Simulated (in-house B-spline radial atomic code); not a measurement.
**Fl⁶⁰⁺: ionisation energy by several methods**

Wanted: one ionisation energy, Fl⁶⁰⁺ to configuration [Kr] 4d10 4f7, up the ladder of functionals.

The numbers are computed with in-house B-spline radial atomic code version 1 (scalar-relativistic (X2C), several functionals, spin-polarised; spherical all-electron atom at the radial basis limit), except any that are marked as measured or tabulated.

## 1. The system

- element: flerovium (Z = 114)
- charge: +60
- electrons: 54
- configuration: [Kr] 4d10 4f8
- nucleus: Fermi, rms radius 6.104 fm

The outer shells:

[Kr] 4d10 4f8
```
[Kr] core
4d [↑↓][↑↓][↑↓][↑↓][↑↓]
4f [↑↓][↑ ][↑ ][↑ ][↑ ][↑ ][↑ ]
```

Where spins are not typed, each open shell is filled with up spins first.

The configuration is taken from the isoelectronic series.

## 2. r2SCAN, a meta-GGA

Input settings:

```ini
Z = 114
electrons = 54.0
configuration = [Kr] 4d10 4f8
hamiltonian = x2c
method = r2scan
spin_polarised = True
nucleus = fermi
rms_radius = 6.103572572549927
mass_number = 290
atomic_mass = 290.191875
speed_of_light = 137.035999084
```

The program writes no log. Results of the run, from its result record (rounded, main fields):

```text
{
  "status": "converged",
  "scf [iteration, energy, orbital gradient]": [
    [1, -46759.9940447, 0.266],
    [2, -46760.0143343, 0.00269],
    [3, -46760.014338, 0.00126],
    [4, -46760.0143386, 0.0006],
    [5, -46760.0143387, 4.57e-05],
    [6, -46760.0143387, 8.83e-06],
    [7, -46760.0143387, 1.16e-07]
  ],
  "energy [hartree]": {"total": -46760.0143387, "kinetic": 69151.6731998, "nuclear": -125208.526613, "coulomb": 9912.86579534, "xc": -616.026720565},
  "orbitals [hartree, bohr; first row names the columns]": [
    ["name", "occ", "eps", "<r>", "<r^2>", "<1/r>", "r_max"],
    ["1s up", 1.0, -7485.7077, 0.0084045, 0.0001087, 247.65, 0.0038529],
    ["1s down", 1.0, -7485.709, 0.0084045, 0.0001087, 247.65, 0.0038529],
    ["2s up", 1.0, -1625.9795, 0.038475, 0.0018354, 62.515, 0.03277],
    ["2s down", 1.0, -1625.9719, 0.038474, 0.0018352, 62.517, 0.032769],
    ["2p up", 3.0, -1255.4071, 0.039274, 0.0019217, 33.844, 0.029734],
    ["2p down", 3.0, -1255.3917, 0.039272, 0.0019214, 33.845, 0.029733],
    ["3s up", 1.0, -517.73449, 0.10282, 0.012289, 20.786, 0.096137],
    ["3s down", 1.0, -517.1565, 0.10273, 0.012266, 20.817, 0.096077],
    ["3p up", 3.0, -418.25056, 0.11175, 0.014637, 13.378, 0.10386],
    ["3p down", 3.0, -417.56112, 0.11162, 0.014604, 13.398, 0.10377],
    ["3d up", 5.0, -352.28981, 0.10495, 0.012849, 11.399, 0.087018],
    ["3d down", 5.0, -351.73253, 0.10479, 0.012808, 11.415, 0.086901],
    ["4s up", 1.0, -219.82295, 0.21547, 0.052619, 8.8012, 0.21052],
    ["4s down", 1.0, -218.9421, 0.21582, 0.052779, 8.7713, 0.21067],
    ["4p up", 3.0, -185.79451, 0.23749, 0.064201, 6.3134, 0.23263],
    ["4p down", 3.0, -185.04552, 0.23794, 0.06442, 6.2932, 0.2328],
    ["4d up", 5.0, -160.31114, 0.24312, 0.067815, 5.5083, 0.23483],
    ["4d down", 5.0, -159.55863, 0.2437, 0.068116, 5.4898, 0.23508],
    ["4f up", 7.0, -140.36209, 0.22481, 0.057302, 5.1247, 0.19335],
    ["4f down", 1.0, -139.39748, 0.22545, 0.057666, 5.1137, 0.19374]
  ],
  "sum_r [bohr^k]": {"-1": 1210.765, "1": 8.344486, "2": 1.885676},
  "radius_at_0.001 [bohr]": 0.743,
  "radius_enclosing [bohr]": {"0.5": 0.1334, "0.9": 0.2984, "0.99": 0.419},
  "slater [hartree]": {
    "F0(4d up,4d up)": 3.6904,
    "F2(4d up,4d up)": 1.8632,
    "F4(4d up,4d up)": 1.2672,
    "F0(4d up,4d down)": 3.6859,
    "F2(4d up,4d down)": 1.862,
    "F4(4d up,4d down)": 1.2664,
    "F0(4d up,4f up)": 3.804,
    "F2(4d up,4f up)": 1.8806,
    "F4(4d up,4f up)": 1.218,
    "G1(4d up,4f up)": 1.8661,
    "G3(4d up,4f up)": 1.3077,
    "G5(4d up,4f up)": 0.96685,
    "F0(4d up,4f down)": 3.7993,
    "F2(4d up,4f down)": 1.8787,
    "F4(4d up,4f down)": 1.217,
    "F0(4d down,4d down)": 3.6814,
    "F2(4d down,4d down)": 1.8608,
    "F4(4d down,4d down)": 1.2657,
    "F0(4d down,4f up)": 3.7993,
    "F2(4d down,4f up)": 1.8789,
    "F4(4d down,4f up)": 1.2169,
    "F0(4d down,4f down)": 3.7946,
    "F2(4d down,4f down)": 1.877,
    "F4(4d down,4f down)": 1.2158,
    "G1(4d down,4f down)": 1.8683,
    "G3(4d down,4f down)": 1.3073,
    "G5(4d down,4f down)": 0.96592,
    "F0(4f up,4f up)": 4.0209,
    "F2(4f up,4f up)": 2.1633,
    "F4(4f up,4f up)": 1.4208,
    "F6(4f up,4f up)": 1.0426,
    "F0(4f up,4f down)": 4.0151,
    "F2(4f up,4f down)": 2.1588,
    "F4(4f up,4f down)": 1.4175,
    "F6(4f up,4f down)": 1.0401,
    "F0(4f down,4f down)": 4.0094,
    "F2(4f down,4f down)": 2.1544,
    "F4(4f down,4f down)": 1.4142,
    "F6(4f down,4f down)": 1.0375
  },
  "ionisation_energy [hartree]": 141.181846
}
```

It took 0.39 s on 1 thread, shared host.

The run also solves the next ion with the same method; the record keeps the difference, ionisation_energy. radius_at_0.001 is where the density falls to 0.001 electrons per bohr³. Meta-GGA runs start from a PBE run whose iterations are not counted.

Radial density 4πr²n(r) and outer radial functions P(r) = rR(r):

```tsv
r (bohr)	4πr²n	4d down	4f down
0.000891	121.3	0.0002	0.0000
0.00128	152.0	0.0005	0.0000
0.00184	182.3	0.0012	0.0000
0.00263	205.5	0.0028	0.0000
0.00378	213.9	0.0069	0.0001
0.00543	200.9	0.0166	0.0002
0.00779	171.5	0.0395	0.0007
0.0112	150.5	0.0922	0.0025
0.0160	170.6	0.2033	0.0083
0.0230	224.0	0.4241	0.0275
0.0330	235.9	0.7917	0.0848
0.0474	189.9	1.2508	0.2386
0.0680	205.1	1.4846	0.5872
0.0976	223.6	0.9222	1.2074
0.140	141.5	-0.6389	1.9435
0.201	146.9	-2.1269	2.2645
0.289	95.17	-2.0191	1.6948
0.414	13.77	-0.8203	0.6914
0.594	0.2774	-0.1179	0.1165
0.853	0.0003909	-0.0040	0.0054
```

On the record's full grid the radial density has clear maxima near r = 0.0038, 0.028, 0.082, 0.20 bohr.

## 3. SCAN, a meta-GGA

The settings differ from step 2 so:

```diff
@@ -4,3 +4,3 @@
 hamiltonian = x2c
-method = r2scan
+method = scan,scan
 spin_polarised = True
```

Results of the run:

```text
{
  "status": "converged",
  "iterations": 7,
  "energy [hartree]": {"total": -46761.3484735, "kinetic": 69152.9535529, "nuclear": -125210.159115, "coulomb": 9913.23453861, "xc": -617.377450587},
  "orbitals [hartree, bohr; first row names the columns]": [
    ["name", "occ", "eps", "<r>"],
    ["1s up", 1.0, -7485.7686, 0.0084045],
    ["1s down", 1.0, -7485.7701, 0.0084045],
    ["2s up", 1.0, -1626.0152, 0.038469],
    ["2s down", 1.0, -1625.9878, 0.038468],
    ["2p up", 3.0, -1255.4052, 0.039269],
    ["2p down", 3.0, -1255.3733, 0.039267],
    ["3s up", 1.0, -517.66474, 0.10281],
    ["3s down", 1.0, -517.25466, 0.10273],
    ["3p up", 3.0, -418.17255, 0.11174],
    ["3p down", 3.0, -417.63294, 0.11162],
    ["3d up", 5.0, -352.21052, 0.10494],
    ["3d down", 5.0, -351.7237, 0.10481],
    ["4s up", 1.0, -219.83997, 0.21554],
    ["4s down", 1.0, -218.9792, 0.21582],
    ["4p up", 3.0, -185.82329, 0.23749],
    ["4p down", 3.0, -185.06334, 0.23791],
    ["4d up", 5.0, -160.31103, 0.2431],
    ["4d down", 5.0, -159.54763, 0.24367],
    ["4f up", 7.0, -140.34525, 0.22479],
    ["4f down", 1.0, -139.39944, 0.22539]
  ],
  "sum_r [bohr^k]": {"-1": 1210.777, "1": 8.344082, "2": 1.885491},
  "ionisation_energy [hartree]": 141.181553
}
```

It took 0.37 s on 1 thread, shared host.

## 4. PBE, a GGA

The settings differ from step 3 so:

```diff
@@ -4,3 +4,3 @@
 hamiltonian = x2c
-method = scan,scan
+method = pbe,pbe
 spin_polarised = True
```

Results of the run:

```text
{
  "status": "converged",
  "iterations": 8,
  "energy [hartree]": {"total": -46763.4390887, "kinetic": 69181.3159721, "nuclear": -125238.302389, "coulomb": 9913.00949408, "xc": -619.462166183},
  "orbitals [hartree, bohr; first row names the columns]": [
    ["name", "occ", "eps", "<r>"],
    ["1s up", 1.0, -7479.9587, 0.008403],
    ["1s down", 1.0, -7479.9598, 0.008403],
    ["2s up", 1.0, -1623.1873, 0.038478],
    ["2s down", 1.0, -1623.1732, 0.038477],
    ["2p up", 3.0, -1253.3692, 0.03927],
    ["2p down", 3.0, -1253.3513, 0.039268],
    ["3s up", 1.0, -516.17746, 0.10285],
    ["3s down", 1.0, -515.75507, 0.10278],
    ["3p up", 3.0, -417.10508, 0.11178],
    ["3p down", 3.0, -416.60135, 0.11168],
    ["3d up", 5.0, -351.54912, 0.10491],
    ["3d down", 5.0, -351.13712, 0.10479],
    ["4s up", 1.0, -219.03018, 0.21537],
    ["4s down", 1.0, -218.35777, 0.21557],
    ["4p up", 3.0, -185.15794, 0.23765],
    ["4p down", 3.0, -184.5711, 0.23794],
    ["4d up", 5.0, -159.94723, 0.24326],
    ["4d down", 5.0, -159.37284, 0.24367],
    ["4f up", 7.0, -140.21293, 0.22479],
    ["4f down", 1.0, -139.49863, 0.22528]
  ],
  "sum_r [bohr^k]": {"-1": 1211.156, "1": 8.345087, "2": 1.886377},
  "ionisation_energy [hartree]": 141.306815
}
```

Wall time 0.22 s (1 thread, shared host).

## 5. revTPSS, a meta-GGA

The settings differ from step 4 so:

```diff
@@ -4,3 +4,3 @@
 hamiltonian = x2c
-method = pbe,pbe
+method = revtpss,revtpss
 spin_polarised = True
```

Results of the run:

```text
{
  "status": "converged",
  "iterations": 10,
  "energy [hartree]": {"total": -46756.6408722, "kinetic": 69150.5652297, "nuclear": -125206.951485, "coulomb": 9912.33151428, "xc": -612.586131627},
  "orbitals [hartree, bohr; first row names the columns]": [
    ["name", "occ", "eps", "<r>"],
    ["1s up", 1.0, -7482.575, 0.008402],
    ["1s down", 1.0, -7482.5762, 0.008402],
    ["2s up", 1.0, -1623.5116, 0.038476],
    ["2s down", 1.0, -1623.5008, 0.038475],
    ["2p up", 3.0, -1253.4445, 0.039271],
    ["2p down", 3.0, -1253.4285, 0.039269],
    ["3s up", 1.0, -516.27529, 0.10285],
    ["3s down", 1.0, -515.91679, 0.10278],
    ["3p up", 3.0, -417.14208, 0.11178],
    ["3p down", 3.0, -416.67245, 0.11168],
    ["3d up", 5.0, -351.53662, 0.10493],
    ["3d down", 5.0, -351.1319, 0.1048],
    ["4s up", 1.0, -219.12801, 0.21546],
    ["4s down", 1.0, -218.44757, 0.21569],
    ["4p up", 3.0, -185.24709, 0.23767],
    ["4p down", 3.0, -184.65438, 0.23796],
    ["4d up", 5.0, -159.98084, 0.24324],
    ["4d down", 5.0, -159.38386, 0.24366],
    ["4f up", 7.0, -140.204, 0.22477],
    ["4f down", 1.0, -139.44834, 0.22528]
  ],
  "sum_r [bohr^k]": {"-1": 1210.778, "1": 8.345245, "2": 1.88629},
  "ionisation_energy [hartree]": 141.249998
}
```

Run time: 0.56 s. Hardware: 1 thread, shared host.

## 6. The ladder

| method | rung | total energy (hartree) | ΔSCF (eV) | −ε highest (eV) |
| --- | --- | --- | --- | --- |
| PBE | GGA | -46763.4391 | 3845.15 | 3795.95 (4f down) |
| r2SCAN | meta-GGA | -46760.0143 | 3841.75 | 3793.20 (4f down) |
| SCAN | meta-GGA | -46761.3485 | 3841.75 | 3793.25 (4f down) |
| revTPSS | meta-GGA | -46756.6409 | 3843.61 | 3794.58 (4f down) |

For the ionisation energy the methods span 3.41 eV, from SCAN (3841.75 eV) to PBE (3845.15 eV), which is 0.089 % of the mean. No tabulated value is at hand. Unless a run is two- or four-component, spin-orbit splitting is missing, and it is large in so heavy an atom.

Members of this set that are not shown: 3 used exact exchange with fractional occupations of an open shell, which is unsound here.

Cost against accuracy (CPU time on one thread of a shared host; * marks runs that also wrote radial tables):

| method | CPU time |
| --- | --- |
| PBE | 0.22 s |
| SCAN | 0.37 s |
| r2SCAN* | 0.39 s |
| revTPSS | 0.55 s |
